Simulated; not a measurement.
# ScIr2: one candidate structure, part 2 of 4

Aim: relax ScIr2 from this start, CaCl2 type (Pnnm, No. 58), and see where it ends.

DFT PBE, scalar-relativistic, plane waves, PAW. The steps go on from the part before.

### 3 Coarse relaxation

The input, input.yaml:

```yaml
crystal:
  lattice:
    - [5.2764695097, 0.0, 0.0]
    - [0.0, 5.4371312416, 0.0]
    - [0.0, 0.0, 3.5514698623]
  atoms:
    - { symbol: Sc, position: [0.5, 0.5, 0.5] }
    - { symbol: Sc, position: [0.0, 0.0, 0.0] }
    - { symbol: Ir, position: [0.225, 0.825, 0.5] }
    - { symbol: Ir, position: [0.725, 0.675, 0.0] }
    - { symbol: Ir, position: [0.775, 0.175, 0.5] }
    - { symbol: Ir, position: [0.275, 0.325, 0.0] }
basis:
  ecutwfc: 420
kpoints:
  mp_grid: { grid: [4, 4, 6] }
hamiltonian:
  xc: pbe
scf:
  occupations: { method: gaussian, width: 0.1 }
  lower_state_search: "off"
output:
  forces: true
  stress: true
  eigenvalues: true
relax:
  adjacent_minimum: "off"
  f_tol: 0.04
  max_steps: 70
  cell: { stress_tol: 0.4 }
```

The run is started by

```
$ dft run input.yaml --threads 1 --pin off --max-ram 2560MiB --backend cpu --events-out ev --progress --plain --runs-dir out
```

Output:

```text
Warning: RAYON_NUM_THREADS=1 ignored (pool sized by the plan → 1); use --threads N
Engine: dft, x86_64-unknown-linux-gnu
Pseudopotentials: kind: paw
Pseudopotential: Sc, paw, valence charge 11, recommended cutoff 420 eV (normal), Sc.paw
Pseudopotential: Ir, paw, valence charge 17, recommended cutoff 420 eV (normal), Ir.paw
Functional definition: PBE
  parameter kappa = 0.804
  parameter beta = 0.06672455060314922
  exchange = pbe_x(kappa = kappa, mu = beta*pi^2/3)
  correlation = pbe_c(beta = beta)
Crystal: 6 atoms, lattice volume = 101.888 Å³
Basis set: ecut = 420 eV, 1957 PW (Γ), exchange–correlation on 72×80×48 points (8 copies of the dense FFT grid, shifted against one another)
Bands: 54, of which v1, the nominal top of the filled ones, is band 45 counted from 1 (44 counted from 0)
Symmetry: 8 space group operations
Space group: Pnnm (ITA 58), of the structure as read, at distance tolerance 4.7e-5 Å
k-points: 36 of 96
Non-local potential: Sc, projectors of the file, l = 0: 3, l = 1: 2, l = 2: 3, l = 3: 1
Non-local potential: Ir, projectors of the file, l = 0: 3, l = 1: 2, l = 2: 2, l = 3: 1
PAW form: soft (Blöchl's): semilocal exchange-correlation on the pseudo side does not see the compensation charge
PAW one-centre angular grid: Sc, 590 points (default); XC on 64 Gauss nodes
PAW one-centre angular grid: Ir, 590 points (default); XC on 64 Gauss nodes
Initial density: superposition of atomic densities (neutral atoms: chi_scale 0, normalization atom), corrected by the library's trained network
Initial wavefunctions: pseudopotential atomic-orbital guess
Functional: x = pbe(κ = 0.804, μ = 0.2195149727645171), c = pbe(β = 0.06672455060314922)
SCF iter   1: F=—  HF=-52002.912065 eV  |F-HF|=—  |Δ(HF+E_count)|=         —  Δρ=1.44e-2  dr2=1.93e-1  ethr=1.77e-3  ⟨swp⟩=4.5  Hψ=6436  notcnv=0  defer=18
preconditioner: auto → Kerker (q_TF=auto, 2.672 Å⁻¹)  [metal: Δε(μ)=0.017 eV  Ē_g=10.420 eV  σ=0.100 eV  W_gap=0.09  n_scr=38 (ndim 8)  ℏωp=27.0 eV  f_vac=0.000  D(μ)=5.81/eV (n_scr^D=62)]
SCF iter   2: F=—  HF=-52002.886524 eV  |F-HF|=—  |Δ(HF+E_count)|=   2.55e-2  Δρ=7.15e-3  dr2=4.38e-2  ethr=2.14e-4  ⟨swp⟩=1.6  Hψ=2321  notcnv=0  defer=89
SCF iter   3: F=—  HF=-52002.879157 eV  |F-HF|=—  |Δ(HF+E_count)|=   7.37e-3  Δρ=9.21e-4  dr2=4.74e-4  ethr=4.86e-5  ⟨swp⟩=2.0  Hψ=2481  notcnv=0  defer=89
SCF iter   4: F=—  HF=-52002.879197 eV  |F-HF|=—  |Δ(HF+E_count)|=   4.08e-5  Δρ=1.55e-4  dr2=2.14e-5  ethr=5.26e-7  ⟨swp⟩=2.6  Hψ=3051  notcnv=0  defer=89
SCF iter   5: F=—  HF=-52002.879111 eV  |F-HF|=—  |Δ(HF+E_count)|=   8.68e-5  Δρ=3.68e-5  dr2=1.39e-6  ethr=2.38e-8  ⟨swp⟩=2.2  Hψ=2667  notcnv=0  defer=89
SCF iter   6: F=-52002.879111 eV  HF=-52002.879111 eV  |F-HF|=2.76e-8  |Δ(HF+E_count)|=   2.89e-7  Δρ=9.48e-6  dr2=7.30e-8  ethr=1.11e-10  ⟨swp⟩=8.6  Hψ=7242  notcnv=0
SCF 1 converged in 6 iterations: F = -52002.879111 eV  dr2 = 7.30e-8
relax step   1: F+E_penalty+E_count = -52002.87911082 eV  Δ(F+E_penalty+E_count) = +0.000e0 eV  max|allowed force component| = 1.357e0 eV/Å  Δτ_max = 0.0000 Å  P = +33.552 GPa  Ω = 101.888 Å³  (6 SCF iters, dr2 threshold 1.00e-7 eV, accepted)
[... from here on, the SCF cycles and remarks between the steps are left out ...]
relax step   2: F+E_penalty+E_count = -52004.87574394 eV  Δ(F+E_penalty+E_count) = -1.997e0 eV  max|allowed force component| = 9.233e-1 eV/Å  Δτ_max = 0.0626 Å  P = +11.827 GPa  Ω = 113.692 Å³  energy of the carried Pulay correction = -3.987e-3 eV  (7 SCF iters, dr2 threshold 6.00e-7 eV, accepted)
relax step   3: F+E_penalty+E_count = -52006.57094700 eV  Δ(F+E_penalty+E_count) = -1.695e0 eV  max|allowed force component| = 1.764e0 eV/Å  Δτ_max = 0.1926 Å  P = +1.882 GPa  Ω = 119.345 Å³  energy of the carried Pulay correction = -5.747e-3 eV  (7 SCF iters, dr2 threshold 6.00e-7 eV, accepted)
relax step   4: F+E_penalty+E_count = -52008.40822310 eV  Δ(F+E_penalty+E_count) = -1.837e0 eV  max|allowed force component| = 1.997e0 eV/Å  Δτ_max = 0.1914 Å  P = -1.650 GPa  Ω = 120.475 Å³  energy of the carried Pulay correction = -6.088e-3 eV  (7 SCF iters, dr2 threshold 6.00e-7 eV, accepted)
relax step   5: F+E_penalty+E_count = -52009.53336973 eV  Δ(F+E_penalty+E_count) = -1.125e0 eV  max|allowed force component| = 2.218e0 eV/Å  Δτ_max = 0.1925 Å  P = +3.226 GPa  Ω = 118.597 Å³  energy of the carried Pulay correction = -5.519e-3 eV  (6 SCF iters, dr2 threshold 6.00e-7 eV, accepted)
relax step   6: F+E_penalty+E_count = -52010.78959437 eV  Δ(F+E_penalty+E_count) = -1.256e0 eV  max|allowed force component| = 1.158e0 eV/Å  Δτ_max = 0.1358 Å  P = -3.666 GPa  Ω = 118.650 Å³  energy of the carried Pulay correction = -5.535e-3 eV  (6 SCF iters, dr2 threshold 6.00e-7 eV, accepted)
relax step   7: F+E_penalty+E_count = -52011.43818737 eV  Δ(F+E_penalty+E_count) = -6.486e-1 eV  max|allowed force component| = 5.309e-1 eV/Å  Δτ_max = 0.1204 Å  P = -3.349 GPa  Ω = 114.916 Å³  energy of the carried Pulay correction = -4.376e-3 eV  (7 SCF iters, dr2 threshold 6.00e-7 eV, accepted)
relax step   8: F+E_penalty+E_count = -52011.53562653 eV  Δ(F+E_penalty+E_count) = -9.744e-2 eV  max|allowed force component| = 8.147e-1 eV/Å  Δτ_max = 0.1599 Å  P = +4.579 GPa  Ω = 108.292 Å³  energy of the carried Pulay correction = -2.218e-3 eV  (7 SCF iters, dr2 threshold 6.00e-7 eV, accepted)
relax step   9: F+E_penalty+E_count = -52011.78762685 eV  Δ(F+E_penalty+E_count) = -2.520e-1 eV  max|allowed force component| = 1.276e-1 eV/Å  Δτ_max = 0.0787 Å  P = +0.437 GPa  Ω = 110.061 Å³  energy of the carried Pulay correction = -2.808e-3 eV  (7 SCF iters, dr2 threshold 6.00e-7 eV, accepted)
relax step  10: F+E_penalty+E_count = -52011.82636119 eV  Δ(F+E_penalty+E_count) = -3.873e-2 eV  max|allowed force component| = 6.268e-3 eV/Å  Δτ_max = 0.0436 Å  P = -0.141 GPa  Ω = 109.986 Å³  energy of the carried Pulay correction = -2.783e-3 eV  (6 SCF iters, dr2 threshold 6.00e-7 eV, accepted)
relax step  11: F+E_penalty+E_count = -52011.82968099 eV  Δ(F+E_penalty+E_count) = -3.320e-3 eV  max|allowed force component| = 1.620e-1 eV/Å  Δτ_max = 0.0304 Å  P = +0.693 GPa  Ω = 109.037 Å³  energy of the carried Pulay correction = -2.468e-3 eV  (5 SCF iters, dr2 threshold 6.00e-7 eV, accepted)
relax step  12: F+E_penalty+E_count = -52011.84100045 eV  Δ(F+E_penalty+E_count) = -1.132e-2 eV  max|allowed force component| = 5.447e-2 eV/Å  Δτ_max = 0.0235 Å  P = -0.690 GPa  Ω = 110.002 Å³  energy of the carried Pulay correction = -2.788e-3 eV  (5 SCF iters, dr2 threshold 6.00e-7 eV, accepted)
relax step  13: F+E_penalty+E_count = -52011.85988584 eV  Δ(F+E_penalty+E_count) = -1.889e-2 eV  max|allowed force component| = 1.593e-1 eV/Å  Δτ_max = 0.0221 Å  P = -0.263 GPa  Ω = 109.767 Å³  energy of the carried Pulay correction = -2.711e-3 eV  (6 SCF iters, dr2 threshold 6.00e-7 eV, accepted)
relax step  14: F+E_penalty+E_count = -52011.97154009 eV  Δ(F+E_penalty+E_count) = -1.117e-1 eV  max|allowed force component| = 1.385e-1 eV/Å  Δτ_max = 0.0534 Å  P = -1.106 GPa  Ω = 109.963 Å³  energy of the carried Pulay correction = -2.775e-3 eV  (6 SCF iters, dr2 threshold 6.00e-7 eV, accepted)
relax step  15: F+E_penalty+E_count = -52012.09584102 eV  Δ(F+E_penalty+E_count) = -1.243e-1 eV  max|allowed force component| = 3.028e-1 eV/Å  Δτ_max = 0.0576 Å  P = -1.779 GPa  Ω = 109.055 Å³  energy of the carried Pulay correction = -2.474e-3 eV  (6 SCF iters, dr2 threshold 6.00e-7 eV, accepted)
relax step  16: F+E_penalty+E_count = -52012.19968262 eV  Δ(F+E_penalty+E_count) = -1.038e-1 eV  max|allowed force component| = 1.157e-1 eV/Å  Δτ_max = 0.0147 Å  P = -0.856 GPa  Ω = 106.665 Å³  energy of the carried Pulay correction = -1.668e-3 eV  (6 SCF iters, dr2 threshold 6.00e-7 eV, accepted)
relax step  17: F+E_penalty+E_count = -52012.42272103 eV  Δ(F+E_penalty+E_count) = -2.230e-1 eV  max|allowed force component| = 3.377e-1 eV/Å  Δτ_max = 0.0371 Å  P = -1.173 GPa  Ω = 104.759 Å³  energy of the carried Pulay correction = -1.012e-3 eV  (6 SCF iters, dr2 threshold 6.00e-7 eV, accepted)
relax step  18: F+E_penalty+E_count = -52012.73558984 eV  Δ(F+E_penalty+E_count) = -3.129e-1 eV  max|allowed force component| = 3.308e-1 eV/Å  Δτ_max = 0.0145 Å  P = -1.565 GPa  Ω = 102.523 Å³  energy of the carried Pulay correction = -2.262e-4 eV  (6 SCF iters, dr2 threshold 6.00e-7 eV, accepted)
relax step  19: F+E_penalty+E_count = -52013.05065360 eV  Δ(F+E_penalty+E_count) = -3.151e-1 eV  max|allowed force component| = 1.046e-1 eV/Å  Δτ_max = 0.0103 Å  P = +0.045 GPa  Ω = 99.772 Å³  energy of the carried Pulay correction = +7.638e-4 eV  (6 SCF iters, dr2 threshold 6.00e-7 eV, accepted)
relax step  20: F+E_penalty+E_count = -52013.07969765 eV  Δ(F+E_penalty+E_count) = -2.904e-2 eV  max|allowed force component| = 4.131e-1 eV/Å  Δτ_max = 0.0314 Å  P = -1.322 GPa  Ω = 97.481 Å³  energy of the carried Pulay correction = +1.609e-3 eV  (6 SCF iters, dr2 threshold 6.00e-7 eV, accepted)
relax step  21: F+E_penalty+E_count = -52013.12891838 eV  Δ(F+E_penalty+E_count) = -4.922e-2 eV  max|allowed force component| = 2.240e-1 eV/Å  Δτ_max = 0.0366 Å  P = -0.292 GPa  Ω = 98.222 Å³  energy of the carried Pulay correction = +1.334e-3 eV  (6 SCF iters, dr2 threshold 6.00e-7 eV, accepted)
relax step  22: F+E_penalty+E_count = -52013.13176901 eV  Δ(F+E_penalty+E_count) = -2.851e-3 eV  max|allowed force component| = 8.379e-2 eV/Å  Δτ_max = 0.0209 Å  P = +2.388 GPa  Ω = 97.326 Å³  energy of the carried Pulay correction = +1.667e-3 eV  (6 SCF iters, dr2 threshold 6.00e-7 eV, accepted)
relax step  23: F+E_penalty+E_count = -52013.14174382 eV  Δ(F+E_penalty+E_count) = -9.975e-3 eV  max|allowed force component| = 1.525e-2 eV/Å  Δτ_max = 0.0067 Å  P = -0.010 GPa  Ω = 98.127 Å³  energy of the carried Pulay correction = +1.369e-3 eV  (6 SCF iters, dr2 threshold 6.00e-7 eV, accepted)
relax step  24: F+E_penalty+E_count = -52013.86014125 eV  Δ(F+E_penalty+E_count) = -7.184e-1 eV  max|allowed force component| = 2.566e-2 eV/Å  Δτ_max = 0.0000 Å  P = +8.632 GPa  Ω = 98.127 Å³  stress off target by 2.44e1 GPa  SCF on the basis re-selected at this cell (its energy is not comparable with the rows above)  (6 SCF iters)
relax step  25: F+E_penalty+E_count = -52014.33083730 eV  Δ(F+E_penalty+E_count) = -4.707e-1 eV  max|allowed force component| = 1.907e-1 eV/Å  Δτ_max = 0.0139 Å  P = +6.156 GPa  Ω = 99.141 Å³  energy of the carried Pulay correction = -2.530e-4 eV  (6 SCF iters, dr2 threshold 6.00e-7 eV, accepted)
relax step  26: F+E_penalty+E_count = -52014.66416361 eV  Δ(F+E_penalty+E_count) = -3.333e-1 eV  max|allowed force component| = 2.022e-1 eV/Å  Δτ_max = 0.0252 Å  P = +4.087 GPa  Ω = 100.698 Å³  energy of the carried Pulay correction = -7.040e-4 eV  (6 SCF iters, dr2 threshold 6.00e-7 eV, accepted)
relax step  27: F+E_penalty+E_count = -52014.89002001 eV  Δ(F+E_penalty+E_count) = -2.259e-1 eV  max|allowed force component| = 1.299e-1 eV/Å  Δτ_max = 0.0332 Å  P = +2.854 GPa  Ω = 102.535 Å³  energy of the carried Pulay correction = -1.248e-3 eV  (6 SCF iters, dr2 threshold 6.00e-7 eV, accepted)
relax step  28: F+E_penalty+E_count = -52015.00867948 eV  Δ(F+E_penalty+E_count) = -1.187e-1 eV  max|allowed force component| = 6.230e-2 eV/Å  Δτ_max = 0.0359 Å  P = -0.150 GPa  Ω = 105.631 Å³  energy of the carried Pulay correction = -2.216e-3 eV  (6 SCF iters, dr2 threshold 6.00e-7 eV, accepted)
relax step  29: F+E_penalty+E_count = -52015.00550650 eV  Δ(F+E_penalty+E_count) = +3.173e-3 eV  max|allowed force component| = 1.896e-1 eV/Å  Δτ_max = 0.0248 Å  P = +1.869 GPa  Ω = 105.751 Å³  energy of the carried Pulay correction = -2.180e-3 eV  (6 SCF iters, dr2 threshold 6.00e-7 eV, rejected (line search))
relax step  30: F+E_penalty+E_count = -52015.02192366 eV  Δ(F+E_penalty+E_count) = -1.324e-2 eV  max|allowed force component| = 2.095e-3 eV/Å  Δτ_max = 0.0092 Å  P = +0.126 GPa  Ω = 105.894 Å³  energy of the carried Pulay correction = -2.268e-3 eV  (7 SCF iters, accepted)
relax step  31: F+E_penalty+E_count = -52015.02302856 eV  Δ(F+E_penalty+E_count) = -1.105e-3 eV  max|allowed force component| = 2.473e-3 eV/Å  Δτ_max = 0.0025 Å  P = -0.038 GPa  Ω = 106.099 Å³  energy of the carried Pulay correction = -2.324e-3 eV  (6 SCF iters, dr2 threshold 6.00e-7 eV, accepted)
relax step  32: F+E_penalty+E_count = -52015.06613929 eV  Δ(F+E_penalty+E_count) = -4.311e-2 eV  max|allowed force component| = 2.834e-3 eV/Å  Δτ_max = 0.0000 Å  P = +0.779 GPa  Ω = 106.099 Å³  stress off target by 2.08e0 GPa  SCF on the basis re-selected at this cell (its energy is not comparable with the rows above)  (6 SCF iters)
relax step  33: F+E_penalty+E_count = -52015.07464602 eV  Δ(F+E_penalty+E_count) = -8.507e-3 eV  max|allowed force component| = 2.901e-3 eV/Å  Δτ_max = 0.0061 Å  P = +0.308 GPa  Ω = 106.760 Å³  energy of the carried Pulay correction = -1.596e-4 eV  (6 SCF iters, dr2 threshold 6.00e-7 eV, accepted)
relax step  34: F+E_penalty+E_count = -52015.07575245 eV  Δ(F+E_penalty+E_count) = -1.106e-3 eV  max|allowed force component| = 3.300e-3 eV/Å  Δτ_max = 0.0034 Å  P = -0.070 GPa  Ω = 107.194 Å³  energy of the carried Pulay correction = -2.888e-4 eV  (6 SCF iters, dr2 threshold 6.00e-7 eV, accepted)
relax step  35: F+E_penalty+E_count = -52015.07601777 eV  Δ(F+E_penalty+E_count) = -2.653e-4 eV  max|allowed force component| = 3.348e-3 eV/Å  Δτ_max = 0.0000 Å  P = -0.077 GPa  Ω = 107.194 Å³  stress off target by 1.34e-1 GPa  SCF on the basis re-selected at this cell (its energy is not comparable with the rows above)  (7 SCF iters)
basis re-selected at this cell: Δ(F+E_penalty+E_count) = -2.653e-4 eV, ΔP = -0.007 GPa vs the last step (what re-selecting the basis moved, of the pressure what is left beyond the Pulay correction that the steps carried, after the strain that the cell walked since its last selection, with what the two solves' SCF thresholds leave and, on support functions, any second-order correction that the steps lacked; it is no measure of the basis error at this ecutwfc). This SCF's stress stands 1.34e-1 GPa from its target on what of the cell is left free (relax.cell.stress_tol is 4.00e-1 GPa) and its largest allowed force component is 3.35e-3 eV/Å (relax.f_tol is 4.00e-2 eV/Å): within both
SCF converged after 7 iterations
Free energy (F): -52015.076018 eV
Harris-Foulkes:  -52015.076018 eV  (|F-HF|=0.00e0)
Internal energy: -52015.049419 eV  (E = F + TS)
E sigma→0 (E₀):  -52015.062718 eV
Entropy (-TS):   -0.026599 eV (-4.433 meV/atom)
Fermi energy:    17.231024 eV
--- Per-component energies (eV) ---
  E_band       = -1010.197779
  E_kinetic    = 3015.933514
  E_local      = -7880.499318  (includes V_loc(G=0)·N_el)
  E_nonlocal   = 459.307911
  E_hartree    = 3007.511410
  E_xc         = -1280.699702
  E_vxc        = -1458.721256  (∫ρ·V_xc dr)
  E_paw        = -38805.498859  (= ΣΔE_a)
  E_vpaw       = -1161.241749  (= ΣTr[D̂ρ^β])
  E_aug_tail   = 0.000297  (compensation charges beyond the density's cutoff)
  E_ewald      = -10531.104672
  E_smearing   = -0.026599  (= −TS)
  E_closure    = -0.000000  (closes the sum)
  Σ components = -52015.076018   (vs F -52015.076018, Δ=0.00e0)
--- Forces (eV/Å), atoms counted from 1 ---
  atom   1  Sc    -0.00000000     0.00000000     0.00000000
  atom   2  Sc     0.00000000    -0.00000000     0.00000000
  atom   3  Ir    -0.00334762    -0.00000053     0.00000000
  atom   4  Ir    -0.00334762     0.00000053     0.00000000
  atom   5  Ir     0.00334762     0.00000053     0.00000000
  atom   6  Ir     0.00334762    -0.00000053     0.00000000
  max |Σ_I F_I| component: 3.47e-18 eV/Å
--- Stress (GPa, compression-positive) ---
        0.032078       0.000000       0.000000
        0.000000      -0.134122      -0.000000
        0.000000      -0.000000      -0.129865
  P = ⅓ Tr σ = -0.0773 GPa (-0.773 kbar)
--- Band table (eV; the first three rows and the last of 36) ---
  k-point 0: bands = ["-74.6223", "-74.6222", "-74.5738", "-74.5737", "-32.0630", "-32.0160", "-31.9213", "-31.9206", "-31.5822", "-31.5819", "-31.3902", "-31.3899", "-31.3336", "-31.3332", "-31.2908", "-31.2201", "-31.2171", "-31.1984", "-10.6651", "-10.6571", "-10.6118", "-10.5869", "-10.4207", "-10.4183", "8.9241", "9.8503", "11.2670", "11.6581", "12.8071", "12.8294", "13.1225", "13.8278", "13.8298", "13.8928", "14.2660", "15.2547", "15.4292", "15.5046", "15.6169", "15.9192", "15.9277", "16.5029", "16.6853", "16.7737", "16.9233", "17.1346", "17.2474", "18.3801", "18.4199", "18.6714", "19.0507", "19.0727", "20.3659", "20.7825"]
[... 3 lines left out ...]
--- Relaxed structure (32 steps of the walk, 31 accepted, 3 SCFs on fresh bases) ---
  F+E_penalty+E_count = -52015.07601777 eV   max|allowed force component| = 3.348e-3 eV/Å   (the final SCF, on the basis selected at the relaxed cell)
  cell:  # Å, volume = 107.1945 Å³
    - [8.24594356699624, 0.0, 0.0]
    - [0.0, 4.497268738967859, 0.0]
    - [0.0, 0.0, 2.890568608075367]
  atoms:
    - { symbol: Sc, position: [0.49999999999999994, 0.5, 0.49999999999999994] }
    - { symbol: Sc, position: [-8.767091822983921e-19, -6.314555832805498e-19, 0.0] }
    - { symbol: Ir, position: [0.2720414473409663, 1.0000000729367144, 0.49999999999999994] }
    - { symbol: Ir, position: [0.7720414473409666, 0.4999999270632862, 0.0] }
    - { symbol: Ir, position: [0.7279585526590335, -7.293671398921969e-8, 0.49999999999999994] }
    - { symbol: Ir, position: [0.22795855265903364, 0.500000072936714, 0.0] }
```

It took 7.6 min on 1 thread of Intel Xeon Platinum 8259CL at 2.50GHz (Skylake/Cascade Lake), shared host; peak memory 0.55 GiB.

Relaxation path:

| step | energy from step 1 (eV/cell) | largest force component (eV/Å) | pressure (GPa) | volume (Å³) |
| --- | --- | --- | --- | --- |
| 1 | 0.0000 | 1.3572 | 33.55 | 101.89 |
| 2 | -1.9966 | 0.9233 | 11.83 | 113.69 |
| 3 | -3.6918 | 1.7641 | 1.88 | 119.35 |
| 4 | -5.5291 | 1.9966 | -1.65 | 120.47 |
| 5 | -6.6543 | 2.2176 | 3.23 | 118.60 |
| 6 | -7.9105 | 1.1581 | -3.67 | 118.65 |
| 7 | -8.5591 | 0.5309 | -3.35 | 114.92 |
| 8 | -8.6565 | 0.8147 | 4.58 | 108.29 |
| 9 | -8.9085 | 0.1276 | 0.44 | 110.06 |
| 10 | -8.9472 | 0.0063 | -0.14 | 109.99 |
| 11 | -8.9506 | 0.1620 | 0.69 | 109.04 |
| 12 | -8.9619 | 0.0545 | -0.69 | 110.00 |
| 13 | -8.9808 | 0.1593 | -0.26 | 109.77 |
| 14 | -9.0924 | 0.1385 | -1.11 | 109.96 |
| 15 | -9.2167 | 0.3028 | -1.78 | 109.06 |
| 16 | -9.3206 | 0.1157 | -0.86 | 106.67 |
| 17 | -9.5436 | 0.3377 | -1.17 | 104.76 |
| 18 | -9.8565 | 0.3308 | -1.56 | 102.52 |
| 19 | -10.1715 | 0.1046 | 0.05 | 99.77 |
| 20 | -10.2006 | 0.4131 | -1.32 | 97.48 |
| 21 | -10.2498 | 0.2240 | -0.29 | 98.22 |
| 22 | -10.2527 | 0.0838 | 2.39 | 97.33 |
| 23 | -10.2626 | 0.0152 | -0.01 | 98.13 |
| 24 | -10.9810 | 0.0257 | 8.63 | 98.13 |
| 25 | -11.4517 | 0.1907 | 6.16 | 99.14 |
| 26 | -11.7851 | 0.2022 | 4.09 | 100.70 |
| 27 | -12.0109 | 0.1299 | 2.85 | 102.54 |
| 28 | -12.1296 | 0.0623 | -0.15 | 105.63 |
| 29 | -12.1264 | 0.1896 | 1.87 | 105.75 |
| 30 | -12.1428 | 0.0021 | 0.13 | 105.89 |
| 31 | -12.1439 | 0.0025 | -0.04 | 106.10 |
| 32 | -12.1870 | 0.0028 | 0.78 | 106.10 |
| 33 | -12.1955 | 0.0029 | 0.31 | 106.76 |
| 34 | -12.1966 | 0.0033 | -0.07 | 107.19 |
| 35 | -12.1969 | 0.0033 | -0.08 | 107.19 |

Step 1 is the start. Steps 24, 32, 35 each repeat the geometry before them on a plane-wave basis chosen anew, so the energy can jump there without any move. Step 29 was tried and not accepted.

|  | before | after | change |
| --- | --- | --- | --- |
| a (Å) | 5.276 | 8.246 | +56.3 % |
| b (Å) | 5.437 | 4.497 | -17.3 % |
| c (Å) | 3.551 | 2.891 | -18.6 % |
| volume (Å³/atom) | 16.98 | 17.87 | +5.2 % |
| shortest distance (Å) | 2.286 | 2.669 | +16.7 % |
| space group (0.01 Å) | Pnnm | Immm | changed |

(Part 2 of 4 ends here.)
